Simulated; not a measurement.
# FeBiO3: the cost of one run

Program: an electronic-structure code. Level of theory: DFT PBE, scalar-relativistic, plane waves, PAW. These are calculated values, not measurements.

**1. The starting structure**

It takes space group Pm-3m (No. 221, cubic). Conventional cell: a = 3.860 Å, b = 3.860 Å, c = 3.860 Å, α = 90.00°, β = 90.00°, γ = 90.00°. Fe (site symmetry m-3m) has 6 O at 1.93 Å as nearest neighbours. Bi (site symmetry m-3m) has 12 O at 2.73 Å as nearest neighbours. O (site symmetry 4/mmm) is surrounded by 2 Fe at 1.93 Å and 4 Bi at 2.73 Å.

Coordinates:

```
Fe Bi O
1.0
     2.72947    1.57586    2.22865
    -2.72947    1.57586    2.22865
     0.00000   -3.15172    2.22865
Fe Bi O
1 1 3
Cartesian
  0.0000 0.0000 3.3430
  0.0000 0.0000 0.0000
  -1.3647 -0.7879 2.2287
  1.3647 -0.7879 2.2287
  0.0000 1.5759 2.2287
```

This cell was relaxed beforehand with the same method: volume 11.50 Å³/atom, gap on the mesh none (metal), site moments up to 2.5 μB.

**2. The cell as listed, for comparison**

input.yaml

```yaml
crystal:
  lattice:
    - [2.7847129561, 1.6077547748, 2.2975620489]
    - [-2.7847129561, 1.6077547748, 2.2975620489]
    - [0.0, -3.2155095497, 2.2975620489]
  atoms:
    - { symbol: Fe, position: [0.5, 0.5, 0.5], spin: 2.8 }
    - { symbol: Bi, position: [0.0, 0.0, 0.0] }
    - { symbol: O, position: [0.0, 0.5, 0.5] }
    - { symbol: O, position: [0.5, 0.0, 0.5] }
    - { symbol: O, position: [0.5, 0.5, 0.0] }
basis:
  ecutwfc: 420
kpoints:
  mp_grid: { grid: [12, 12, 12] }
hamiltonian:
  xc: pbe
scf:
  occupations: { method: gaussian, width: 0.1 }
output:
  forces: true
  stress: true
  eigenvalues: true
  populations: true
magnetization:
  spin_polarized: true
```

The run is started by

```
dft run input.yaml --threads 1 --pin off --max-ram 2560MiB --backend cpu --events-out ev --progress --plain --runs-dir out
```

**Question.** How long does this run take on 1 thread of Intel Xeon Platinum 8259CL at 2.50GHz (Skylake/Cascade Lake), shared host, and how much memory does it need?

About 69 s, with a peak of 0.8 GiB.
